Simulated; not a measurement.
# Zr2W: a trial structure relaxed, part 2 of 2

Where does Zr2W go from the start given, anti-CuCl2 type (C2/m, No. 12)?

DFT PBE, scalar-relativistic, plane waves, PAW. The steps go on from the part before.

## 4. The relaxation (candidate A)

input.yaml

```yaml
crystal:
  lattice:
    - [2.9640176708, -1.4735167208, 0.0]
    - [2.9640176708, 1.4735167208, 0.0]
    - [-2.0345583855, 0.0, 7.1321901148]
  atoms:
    - { symbol: Zr, position: [0.8130884966, 0.8130884966, 0.305471703] }
    - { symbol: Zr, position: [0.1869115034, 0.1869115034, 0.694528297] }
    - { symbol: W, position: [0.0, 0.0, 0.0] }
basis:
  ecutwfc: 420
kpoints:
  mp_grid: { grid: [18, 18, 8] }
hamiltonian:
  xc: pbe
scf:
  occupations: { method: gaussian, width: 0.1 }
output:
  forces: true
  stress: true
  eigenvalues: true
relax:
  adjacent_minimum: "off"
  f_tol: 0.01
  max_steps: 80
  cell: { stress_tol: 0.05 }
```

Command:

```console
$ dft run input.yaml --threads 1 --pin off --max-ram 2560MiB --backend cpu --events-out ev --progress --plain --runs-dir out
```

Log:

```text
Warning: RAYON_NUM_THREADS=1 ignored (pool sized by the plan → 1); use --threads N
Engine: dft, aarch64-unknown-linux-gnu
Pseudopotentials: kind: paw
Pseudopotential: Zr, paw, valence charge 12, recommended cutoff 420 eV (normal), Zr.paw
Pseudopotential: W, paw, valence charge 14, recommended cutoff 420 eV (normal), W.paw
Functional definition: PBE
  parameter kappa = 0.804
  parameter beta = 0.06672455060314922
  exchange = pbe_x(kappa = kappa, mu = beta*pi^2/3)
  correlation = pbe_c(beta = beta)
Crystal: 3 atoms, lattice volume = 62.300 Å³
Basis set: ecut = 420 eV, 1211 PW (Γ), exchange–correlation on 48×48×100 points (8 copies of the dense FFT grid, shifted against one another)
Bands: 23, of which v1, the nominal top of the filled ones, is band 19 counted from 1 (18 counted from 0)
Symmetry: 4 space group operations
Space group: C2/m (ITA 12), of the structure as read, at distance tolerance 4.0e-5 Å
k-points: 695 of 2592
Non-local potential: Zr, projectors of the file, l = 0: 3, l = 1: 2, l = 2: 2, l = 3: 2
Non-local potential: W, projectors of the file, l = 0: 3, l = 1: 2, l = 2: 2, l = 3: 1
PAW form: soft (Blöchl's): semilocal exchange-correlation on the pseudo side does not see the compensation charge
PAW one-centre angular grid: Zr, 590 points (default); XC on 64 Gauss nodes
PAW one-centre angular grid: W, 590 points (default); XC on 64 Gauss nodes
Initial density: superposition of atomic densities (neutral atoms: chi_scale 0, normalization atom), corrected by the library's trained network
Initial wavefunctions: pseudopotential atomic-orbital guess
Functional: x = pbe(κ = 0.804, μ = 0.2195149727645171), c = pbe(β = 0.06672455060314922)
SCF iter   1: F=—  HF=-18751.533746 eV  |F-HF|=—  |Δ(HF+E_count)|=         —  Δρ=7.67e-3  dr2=3.67e-2  ethr=1.77e-3  ⟨swp⟩=4.2  Hψ=60485  notcnv=0
preconditioner: auto → Kerker (q_TF=auto, 2.513 Å⁻¹)  [metal: Δε(μ)=0.003 eV  Ē_g=3.267 eV  σ=0.100 eV  W_gap=0.01  n_scr=18 (ndim 8)  ℏωp=17.6 eV  f_vac=0.000  D(μ)=2.72/eV (n_scr^D=30)]
SCF iter   2: F=—  HF=-18751.530538 eV  |F-HF|=—  |Δ(HF+E_count)|=   3.21e-3  Δρ=4.35e-3  dr2=7.47e-3  ethr=9.65e-5  ⟨swp⟩=1.1  Hψ=21612  notcnv=0
SCF iter   3: F=—  HF=-18751.529563 eV  |F-HF|=—  |Δ(HF+E_count)|=   9.75e-4  Δρ=1.50e-3  dr2=3.46e-3  ethr=1.97e-5  ⟨swp⟩=2.4  Hψ=22444  notcnv=0
SCF iter   4: F=—  HF=-18751.529302 eV  |F-HF|=—  |Δ(HF+E_count)|=   2.61e-4  Δρ=3.26e-4  dr2=8.10e-5  ethr=9.11e-6  ⟨swp⟩=1.3  Hψ=16397  notcnv=0
SCF iter   5: F=—  HF=-18751.529289 eV  |F-HF|=—  |Δ(HF+E_count)|=   1.29e-5  Δρ=6.53e-5  dr2=8.57e-6  ethr=2.13e-7  ⟨swp⟩=2.2  Hψ=21162  notcnv=0
SCF iter   6: F=—  HF=-18751.529288 eV  |F-HF|=—  |Δ(HF+E_count)|=   5.24e-7  Δρ=1.19e-5  dr2=1.60e-7  ethr=2.25e-8  ⟨swp⟩=1.9  Hψ=18071  notcnv=0
SCF iter   7: F=-18751.529288 eV  HF=-18751.529288 eV  |F-HF|=1.33e-9  |Δ(HF+E_count)|=   1.57e-8  Δρ=1.79e-6  dr2=2.73e-9  ethr=2.63e-10  ⟨swp⟩=4.2  Hψ=51771  notcnv=0
SCF 1 converged in 7 iterations: F = -18751.529288 eV  dr2 = 2.73e-9
relax step   1: F+E_penalty+E_count = -18751.52928833 eV  Δ(F+E_penalty+E_count) = +0.000e0 eV  max|allowed force component| = 9.759e-2 eV/Å  Δτ_max = 0.0000 Å  P = +0.289 GPa  Ω = 62.300 Å³  (7 SCF iters, dr2 threshold 1.00e-7 eV, accepted)
Crystal: 3 atoms, lattice volume = 62.354 Å³
Initial density: handed on by an earlier stage of this run
Initial wavefunctions: those handed on with the density
iter 1 solved again at ethr=7.47e-4 eV; its pass at ethr=3.10e-3 eV (dr2=2.84e-1 eV) is discarded
SCF iter   1: F=—  HF=-18751.550626 eV  |F-HF|=—  |Δ(HF+E_count)|=         —  Δρ=7.93e-3  dr2=2.79e-1  ethr=7.47e-4  ⟨swp⟩=1.0  Hψ=89269  notcnv=0
preconditioner: auto → Kerker (q_TF=auto, 2.512 Å⁻¹)  [metal: Δε(μ)=0.002 eV  Ē_g=3.243 eV  σ=0.100 eV  W_gap=0.01  n_scr=18 (ndim 8)  ℏωp=17.6 eV  f_vac=0.000  D(μ)=3.01/eV (n_scr^D=32)]
SCF iter   2: F=—  HF=-18751.532529 eV  |F-HF|=—  |Δ(HF+E_count)|=   1.81e-2  Δρ=2.93e-3  dr2=1.24e-2  ethr=7.34e-4  ⟨swp⟩=1.8  Hψ=18132  notcnv=0
SCF iter   3: F=—  HF=-18751.530396 eV  |F-HF|=—  |Δ(HF+E_count)|=   2.13e-3  Δρ=1.52e-3  dr2=8.42e-3  ethr=3.26e-5  ⟨swp⟩=2.0  Hψ=19050  notcnv=0
SCF iter   4: F=—  HF=-18751.529096 eV  |F-HF|=—  |Δ(HF+E_count)|=   1.30e-3  Δρ=2.64e-4  dr2=4.48e-5  ethr=2.22e-5  ⟨swp⟩=2.0  Hψ=19726  notcnv=0
SCF iter   5: F=—  HF=-18751.529080 eV  |F-HF|=—  |Δ(HF+E_count)|=   1.54e-5  Δρ=9.13e-5  dr2=2.48e-5  ethr=1.18e-7  ⟨swp⟩=2.0  Hψ=20949  notcnv=0
SCF iter   6: F=-18751.529079 eV  HF=-18751.529079 eV  |F-HF|=2.77e-8  |Δ(HF+E_count)|=   1.91e-6  Δρ=1.36e-5  dr2=1.20e-7  ethr=7.89e-10  ⟨swp⟩=4.6  Hψ=71878  notcnv=0
SCF 2 converged in 6 iterations: F = -18751.529079 eV  dr2 = 1.20e-7
relax step   2: F+E_penalty+E_count = -18751.52907853 eV  Δ(F+E_penalty+E_count) = +2.098e-4 eV  max|allowed force component| = 1.848e-1 eV/Å  Δτ_max = 0.0305 Å  P = -0.760 GPa  Ω = 62.354 Å³  energy of the carried Pulay correction = -1.082e-5 eV  (6 SCF iters, dr2 threshold 3.00e-7 eV, rejected (line search))
Crystal: 3 atoms, lattice volume = 62.265 Å³
Basis set: ecut = 420 eV, 1209 PW (Γ), exchange–correlation on 48×48×100 points (8 copies of the dense FFT grid, shifted against one another)
iter 1 solved again at ethr=2.20e-4 eV; its pass at ethr=3.10e-3 eV (dr2=8.38e-2 eV) is discarded
SCF iter   1: F=—  HF=-18751.540473 eV  |F-HF|=—  |Δ(HF+E_count)|=         —  Δρ=4.27e-3  dr2=8.42e-2  ethr=2.20e-4  ⟨swp⟩=1.0  Hψ=82432  notcnv=0
preconditioner: auto → Kerker (q_TF=auto, 2.513 Å⁻¹)  [metal: Δε(μ)=0.007 eV  Ē_g=3.281 eV  σ=0.100 eV  W_gap=0.04  n_scr=18 (ndim 8)  ℏωp=17.6 eV  f_vac=0.000  D(μ)=2.92/eV (n_scr^D=30)]
SCF iter   2: F=—  HF=-18751.535009 eV  |F-HF|=—  |Δ(HF+E_count)|=   5.46e-3  Δρ=1.63e-3  dr2=4.94e-3  ethr=2.20e-4  ⟨swp⟩=1.4  Hψ=16454  notcnv=0
SCF iter   3: F=—  HF=-18751.534265 eV  |F-HF|=—  |Δ(HF+E_count)|=   7.44e-4  Δρ=8.49e-4  dr2=2.79e-3  ethr=1.30e-5  ⟨swp⟩=1.0  Hψ=16099  notcnv=0
SCF iter   4: F=—  HF=-18751.533818 eV  |F-HF|=—  |Δ(HF+E_count)|=   4.47e-4  Δρ=1.45e-4  dr2=1.64e-5  ethr=7.33e-6  ⟨swp⟩=2.0  Hψ=19843  notcnv=0
SCF iter   5: F=—  HF=-18751.533814 eV  |F-HF|=—  |Δ(HF+E_count)|=   3.62e-6  Δρ=2.52e-5  dr2=6.35e-7  ethr=4.32e-8  ⟨swp⟩=2.2  Hψ=22727  notcnv=0
SCF iter   6: F=—  HF=-18751.533814 eV  |F-HF|=—  |Δ(HF+E_count)|=   5.84e-7  Δρ=6.41e-6  dr2=3.52e-8  ethr=1.67e-9  ⟨swp⟩=2.1  Hψ=20319  notcnv=0
SCF iter   7: F=—  HF=-18751.533814 eV  |F-HF|=—  |Δ(HF+E_count)|=   2.11e-9  Δρ=1.21e-6  dr2=7.91e-10  ethr=9.26e-11  ⟨swp⟩=1.9  Hψ=22064  notcnv=0
SCF iter   8: F=—  HF=-18751.533814 eV  |F-HF|=—  |Δ(HF+E_count)|=  4.37e-11  Δρ=2.33e-7  dr2=4.48e-11  ethr=2.08e-12  ⟨swp⟩=2.0  Hψ=26862  notcnv=0
SCF iter   9: F=-18751.533814 eV  HF=-18751.533814 eV  |F-HF|=0.00e0  |Δ(HF+E_count)|=  1.09e-11  Δρ=4.16e-8  dr2=1.91e-12  ethr=1.00e-12  ⟨swp⟩=5.2  Hψ=65009  notcnv=0
SCF 3 converged in 9 iterations: F = -18751.533814 eV  dr2 = 1.91e-12
relax step   3: F+E_penalty+E_count = -18751.53381379 eV  Δ(F+E_penalty+E_count) = -4.525e-3 eV  max|allowed force component| = 1.446e-2 eV/Å  Δτ_max = 0.0120 Å  P = -0.058 GPa  Ω = 62.265 Å³  energy of the carried Pulay correction = +7.085e-6 eV  (9 SCF iters, accepted)
[... from here on, the SCF cycles and remarks between the steps are left out ...]
relax step   4: F+E_penalty+E_count = -18751.53508775 eV  Δ(F+E_penalty+E_count) = -1.274e-3 eV  max|allowed force component| = 2.779e-2 eV/Å  Δτ_max = 0.0044 Å  P = -0.047 GPa  Ω = 62.173 Å³  energy of the carried Pulay correction = +2.535e-5 eV  (6 SCF iters, dr2 threshold 3.00e-7 eV, accepted)
relax step   5: F+E_penalty+E_count = -18751.53790994 eV  Δ(F+E_penalty+E_count) = -2.822e-3 eV  max|allowed force component| = 3.322e-2 eV/Å  Δτ_max = 0.0114 Å  P = -0.519 GPa  Ω = 62.288 Å³  energy of the carried Pulay correction = +2.324e-6 eV  (6 SCF iters, dr2 threshold 3.00e-7 eV, accepted)
relax step   6: F+E_penalty+E_count = -18751.54990818 eV  Δ(F+E_penalty+E_count) = -1.200e-2 eV  max|allowed force component| = 1.104e-1 eV/Å  Δτ_max = 0.0444 Å  P = +0.211 GPa  Ω = 61.594 Å³  energy of the carried Pulay correction = +1.418e-4 eV  (6 SCF iters, dr2 threshold 3.00e-7 eV, accepted)
relax step   7: F+E_penalty+E_count = -18751.55348389 eV  Δ(F+E_penalty+E_count) = -3.576e-3 eV  max|allowed force component| = 3.897e-2 eV/Å  Δτ_max = 0.0231 Å  P = +0.165 GPa  Ω = 61.562 Å³  energy of the carried Pulay correction = +1.482e-4 eV  (6 SCF iters, dr2 threshold 3.00e-7 eV, accepted)
relax step   8: F+E_penalty+E_count = -18751.55418088 eV  Δ(F+E_penalty+E_count) = -6.970e-4 eV  max|allowed force component| = 5.778e-2 eV/Å  Δτ_max = 0.0342 Å  P = +0.856 GPa  Ω = 60.852 Å³  energy of the carried Pulay correction = +2.927e-4 eV  (6 SCF iters, dr2 threshold 3.00e-7 eV, accepted)
relax step   9: F+E_penalty+E_count = -18751.55720597 eV  Δ(F+E_penalty+E_count) = -3.025e-3 eV  max|allowed force component| = 7.627e-2 eV/Å  Δτ_max = 0.0356 Å  P = -0.114 GPa  Ω = 61.587 Å³  energy of the carried Pulay correction = +1.432e-4 eV  (6 SCF iters, dr2 threshold 3.00e-7 eV, accepted)
relax step  10: F+E_penalty+E_count = -18751.55911585 eV  Δ(F+E_penalty+E_count) = -1.910e-3 eV  max|allowed force component| = 9.987e-4 eV/Å  Δτ_max = 0.0202 Å  P = -0.032 GPa  Ω = 61.412 Å³  energy of the carried Pulay correction = +1.786e-4 eV  (6 SCF iters, dr2 threshold 3.00e-7 eV, accepted)
relax step  11: F+E_penalty+E_count = -18751.55912700 eV  Δ(F+E_penalty+E_count) = -1.115e-5 eV  max|allowed force component| = 2.155e-3 eV/Å  Δτ_max = 0.0013 Å  P = +0.013 GPa  Ω = 61.389 Å³  energy of the carried Pulay correction = +1.834e-4 eV  (7 SCF iters, dr2 threshold 9.18e-9 eV, accepted)
Basis set: ecut = 420 eV, 1205 PW (Γ), exchange–correlation on 48×48×108 points (8 copies of the dense FFT grid, shifted against one another)
Initial wavefunctions: pseudopotential atomic-orbital guess (no wavefunctions were taken with the density)
iter 1 solved again at ethr=4.79e-8 eV; its pass at ethr=3.10e-3 eV (dr2=1.82e-5 eV) is discarded
SCF iter   1: F=—  HF=-18751.559302 eV  |F-HF|=—  |Δ(HF+E_count)|=         —  Δρ=1.75e-4  dr2=1.41e-6  ethr=4.79e-8  ⟨swp⟩=3.1  Hψ=107621  notcnv=0
SCF iter   2: F=—  HF=-18751.559311 eV  |F-HF|=—  |Δ(HF+E_count)|=   8.72e-6  Δρ=9.06e-5  dr2=3.79e-7  ethr=3.70e-9  ⟨swp⟩=1.2  Hψ=16720  notcnv=0
SCF iter   3: F=—  HF=-18751.559316 eV  |F-HF|=—  |Δ(HF+E_count)|=   5.48e-6  Δρ=3.70e-6  dr2=6.11e-9  ethr=9.98e-10  ⟨swp⟩=2.8  Hψ=29267  notcnv=0
SCF iter   4: F=—  HF=-18751.559316 eV  |F-HF|=—  |Δ(HF+E_count)|=   1.50e-9  Δρ=1.26e-6  dr2=2.07e-9  ethr=1.61e-11  ⟨swp⟩=2.0  Hψ=20309  notcnv=0
SCF iter   5: F=—  HF=-18751.559316 eV  |F-HF|=—  |Δ(HF+E_count)|=  3.27e-11  Δρ=3.23e-7  dr2=8.27e-11  ethr=5.45e-12  ⟨swp⟩=1.3  Hψ=16209  notcnv=0
SCF iter   6: F=-18751.559316 eV  HF=-18751.559316 eV  |F-HF|=1.09e-11  |Δ(HF+E_count)|=  3.64e-12  Δρ=9.02e-8  dr2=1.41e-11  ethr=1.00e-12  ⟨swp⟩=5.0  Hψ=63952  notcnv=0
SCF 12 converged in 6 iterations: F = -18751.559316 eV  dr2 = 1.41e-11
relax step  12: F+E_penalty+E_count = -18751.55931628 eV  Δ(F+E_penalty+E_count) = -1.893e-4 eV  max|allowed force component| = 1.876e-3 eV/Å  Δτ_max = 0.0000 Å  P = +0.011 GPa  Ω = 61.389 Å³  stress off target by 3.85e-2 GPa  SCF on the basis re-selected at this cell (its energy is not comparable with the rows above)  (6 SCF iters)
basis re-selected at this cell: Δ(F+E_penalty+E_count) = -1.893e-4 eV, ΔP = -0.002 GPa vs the last step (what re-selecting the basis moved, of the pressure what is left beyond the Pulay correction that the steps carried, after the strain that the cell walked since its last selection, with what the two solves' SCF thresholds leave and, on support functions, any second-order correction that the steps lacked; it is no measure of the basis error at this ecutwfc). The dense FFT grid was sized anew with the basis: this SCF ran on 24×24×54 points, the steps before it on 24×24×50, so part of this shift can come from that change (see relax.cell in the input reference). This SCF's stress stands 3.85e-2 GPa from its target on what of the cell is left free (relax.cell.stress_tol is 5.00e-2 GPa) and its largest allowed force component is 1.88e-3 eV/Å (relax.f_tol is 1.00e-2 eV/Å): within both
SCF converged after 6 iterations
Free energy (F): -18751.559316 eV
Harris-Foulkes:  -18751.559316 eV  (|F-HF|=1.09e-11)
Internal energy: -18751.541321 eV  (E = F + TS)
E sigma→0 (E₀):  -18751.550319 eV
Entropy (-TS):   -0.017995 eV (-5.998 meV/atom)
Fermi energy:    16.157226 eV
--- Per-component energies (eV) ---
  E_band       = -297.495092
  E_kinetic    = 1116.495161
  E_local      = -2077.822893  (includes V_loc(G=0)·N_el)
  E_nonlocal   = 163.498350
  E_hartree    = 703.423307
  E_xc         = -589.659858
  E_vxc        = -619.986991  (∫ρ·V_xc dr)
  E_paw        = -14471.153042  (= ΣΔE_a)
  E_vpaw       = -286.525257  (= ΣTr[D̂ρ^β])
  E_aug_tail   = -0.000008  (compensation charges beyond the density's cutoff)
  E_ewald      = -3596.322337
  E_smearing   = -0.017995  (= −TS)
  E_closure    = -0.000000  (closes the sum)
  Σ components = -18751.559316   (vs F -18751.559316, Δ=0.00e0)
--- Forces (eV/Å), atoms counted from 1 ---
  atom   1  Zr     0.00171484     0.00000000     0.00187598
  atom   2  Zr    -0.00171484     0.00000000    -0.00187598
  atom   3  W     -0.00000000     0.00000000    -0.00000000
  max |Σ_I F_I| component: 6.90e-30 eV/Å
--- Stress (GPa, compression-positive) ---
        0.015466       0.000000       0.022682
        0.000000       0.000798      -0.000000
        0.022682      -0.000000       0.016105
  P = ⅓ Tr σ = 0.0108 GPa (0.108 kbar)
--- Band table (eV; the first three rows and the last of 695) ---
  k-point 0: bands = ["-57.4697", "-32.2176", "-32.1755", "-21.7010", "-21.5449", "-21.4146", "-10.4925", "-10.0578", "-9.8361", "-9.7731", "-9.5622", "-9.5527", "9.3784", "12.0781", "12.8052", "14.7243", "15.5222", "15.8143", "16.3884", "16.8944", "16.9030", "17.0048", "17.5895"]
  k-point 1: bands = ["-57.4697", "-32.2181", "-32.1750", "-21.7010", "-21.5449", "-21.4146", "-10.4853", "-10.0658", "-9.8349", "-9.7740", "-9.5621", "-9.5527", "9.4222", "12.0034", "12.7616", "14.7755", "15.5051", "15.8092", "16.4215", "16.8960", "16.9050", "17.1424", "17.5878"]
  k-point 2: bands = ["-57.4697", "-32.2192", "-32.1739", "-21.7011", "-21.5449", "-21.4146", "-10.4666", "-10.0861", "-9.8321", "-9.7761", "-9.5620", "-9.5529", "9.5391", "11.8009", "12.6842", "14.8692", "15.4866", "15.8176", "16.5066", "16.8994", "16.9767", "17.3984", "17.5871"]
  k-point 694: bands = ["-57.4539", "-32.0926", "-32.0899", "-21.8575", "-21.6635", "-21.4674", "-10.6879", "-10.6824", "-10.1411", "-10.1140", "-9.7178", "-9.6681", "11.9247", "12.9832", "13.5723", "13.6247", "14.5968", "15.2805", "16.1372", "17.0031", "17.2475", "17.5350", "19.8132"]
--- Relaxed structure (11 steps of the walk, 10 accepted, 1 SCFs on fresh bases) ---
  F+E_penalty+E_count = -18751.55931628 eV   max|allowed force component| = 1.876e-3 eV/Å   (the final SCF, on the basis selected at the relaxed cell)
  cell:  # Å, volume = 61.3887 Å³
    - [2.8323384473842457, -1.4419624143876633, 0.15816935570533663]
    - [2.8323384473842457, 1.4419624143876633, 0.15816935570533663]
    - [-1.5635750316640051, 4.209234588548276e-31, 7.4282119073010024]
  atoms:
    - { symbol: Zr, position: [0.8248947652695966, 0.8248947652695966, 0.3124110928058838] }
    - { symbol: Zr, position: [0.1751052347304036, 0.1751052347304036, 0.6875889071941164] }
    - { symbol: W, position: [-4.249559683836772e-19, -4.2495596838367895e-19, -1.0134354759049187e-19] }
```

Run time: 13 min. Hardware: 1 thread of an Arm CPU, shared host; peak memory 1 GiB.

Relaxation path:

```csv
step,energy from step 1 (eV/cell),largest force component (eV/Å),pressure (GPa),volume (Å³)
1,0.0000,0.0976,0.29,62.30
2,0.0002,0.1848,-0.76,62.35
3,-0.0045,0.0145,-0.06,62.26
4,-0.0058,0.0278,-0.05,62.17
5,-0.0086,0.0332,-0.52,62.29
6,-0.0206,0.1104,0.21,61.59
7,-0.0242,0.0390,0.17,61.56
8,-0.0249,0.0578,0.86,60.85
9,-0.0279,0.0763,-0.11,61.59
10,-0.0298,0.0010,-0.03,61.41
11,-0.0298,0.0022,0.01,61.39
12,-0.0300,0.0019,0.01,61.39
```

Step 1 is the start. Step 12 repeats the geometry before it on a plane-wave basis chosen anew for that cell, so its energy need not be comparable with the rows above. Step 2 was tried and not accepted.

Lengths and angles in the start's conventional setting:

|  | before | after | change |
| --- | --- | --- | --- |
| a (Å) | 5.928 | 5.674 | -4.3 % |
| b (Å) | 2.947 | 2.884 | -2.1 % |
| c (Å) | 7.417 | 7.591 | +2.3 % |
| β (°) | 105.92 | 98.69 | -6.8 % |
| volume (Å³/atom) | 20.77 | 20.46 | -1.5 % |
| shortest distance (Å) | 2.782 | 2.706 | -2.7 % |
| space group (0.01 Å) | C2/m | C2/m | same |

Forces and stress were held to the start's 4 operations: a distortion of lower symmetry was not tested.

## 5. Ranking

What follows sums up all 2 parts.

Formation energies count from the elements, computed with the same settings in runs not shown here.

Rows marked E are candidates relaxed earlier by the same steps.

| candidate | start | space group at the end | atoms | volume (Å³/atom) | energy above the lowest (meV/atom) | gap on the mesh (eV) | formation energy (eV/atom) |
| --- | --- | --- | --- | --- | --- | --- | --- |
| E1 | Cr2B type (I4/mcm, No. 140) | I4/mcm | 6 | 21.50 | 0.0 | 0.00 | +0.191 |
| A | anti-CuCl2 type (C2/m, No. 12) | C2/m | 3 | 20.46 | 124.2 | 0.00 | +0.315 |

**Reading.** E1 (I4/mcm) is lowest, 124 meV/atom under A. The ranking holds among these candidates alone. The lowest formation energy here, +0.19 eV/atom, is positive, so the elements lie lower than the structures tried; another structure of the compound can lie lower. Spin-orbit coupling is left out for W. Where forces pass 15 eV/Å atoms stand far too close, the PAW spheres overlap strongly and those numbers are rough.
